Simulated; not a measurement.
# Zr2Ag: a trial structure relaxed

Where does Zr2Ag go from the start given, TbCd2 type (P6/mmm, No. 191)?

Program: an electronic-structure code. Level of theory: DFT PBE, scalar-relativistic, plane waves, PAW. These are calculated values, not measurements.

### Step 1. The structure to begin with

Symmetry: P6/mmm, No. 191, hexagonal system. Conventional cell: a = 4.642 Å, b = 4.642 Å, c = 3.265 Å, α = 90.00°, β = 90.00°, γ = 120.00°. Zr (site symmetry -6m2) is surrounded by 3 Zr at 2.68 Å. Ag (site symmetry 6/mmm) has 12 Zr at 3.14 Å and 2 Ag at 3.26 Å as nearest neighbours.

Structure file:

```
CELL_PARAMETERS angstrom
4.64176 0.00000 0.00000
-2.32088 4.01988 0.00000
0.00000 0.00000 3.26484
ATOMIC_POSITIONS crystal
Zr 0.33333 0.66667 0.50000
Zr 0.66667 0.33333 0.50000
Ag 0.00000 0.00000 0.00000
```

### Step 2. A first look at the start

The input, input.yaml:

```yaml
crystal:
  lattice:
    - [4.6417552118, 0.0, 0.0]
    - [-2.320877606, 4.0198779317, 0.0]
    - [0.0, 0.0, 3.2648444428]
  atoms:
    - { symbol: Zr, position: [0.3333333333, 0.6666666667, 0.5] }
    - { symbol: Zr, position: [0.6666666667, 0.3333333333, 0.5] }
    - { symbol: Ag, position: [0.0, 0.0, 0.0] }
basis:
  ecutwfc: 420
kpoints:
  mp_grid: { grid: [6, 6, 6] }
hamiltonian:
  xc: pbe
scf:
  occupations: { method: gaussian, width: 0.1 }
  lower_state_search: "off"
output:
  forces: true
  stress: true
  eigenvalues: true
```

Started as:

```console
> dft run input.yaml --threads 1 --pin off --max-ram 2560MiB --backend cpu --events-out ev --progress --plain --runs-dir out
```

Output, cut to the lines that bear on the results:

```text
[...]
SCF converged after 7 iterations
Free energy (F): -15956.795551 eV
[...]
E sigma→0 (E₀):  -15956.776731 eV
Entropy (-TS):   -0.037641 eV (-12.547 meV/atom)
Fermi energy:    15.457310 eV
[...]
--- Forces (eV/Å), atoms counted from 1 ---
  atom   1  Zr    -0.00000000    -0.00000000     0.00000000
  atom   2  Zr     0.00000000     0.00000000    -0.00000000
  atom   3  Ag    -0.00000000     0.00000000     0.00000000
[...]
--- Stress (GPa, compression-positive) ---
        9.277603       0.000000      -0.000000
        0.000000       9.277603       0.000000
       -0.000000       0.000000      -8.711649
  P = ⅓ Tr σ = 3.2812 GPa (32.812 kbar)
--- Band table (eV; the first three rows and the last of 28) ---
  k-point 0: bands = ["-76.7292", "-40.1780", "-40.1780", "-40.1440", "-33.3363", "-32.8405", "-12.0187", "-12.0187", "-11.0514", "-10.6558", "-10.5816", "-10.5816", "9.2920", "10.2763", "10.8867", "10.8867", "11.1719", "11.1719", "14.4995", "14.7518", "14.7518", "16.2162", "16.7109", [...]
[...]
```

Wall time 3 s (1 thread of Arm Neoverse V2, shared host); peak memory 0.34 GiB.

Read-out: pressure 3.3 GPa, largest force 0.00 eV/Å, gap on this mesh none (metal). The gap decides the next run's mesh: 12×12×14 points.

(Continued in part 2 of 3.)
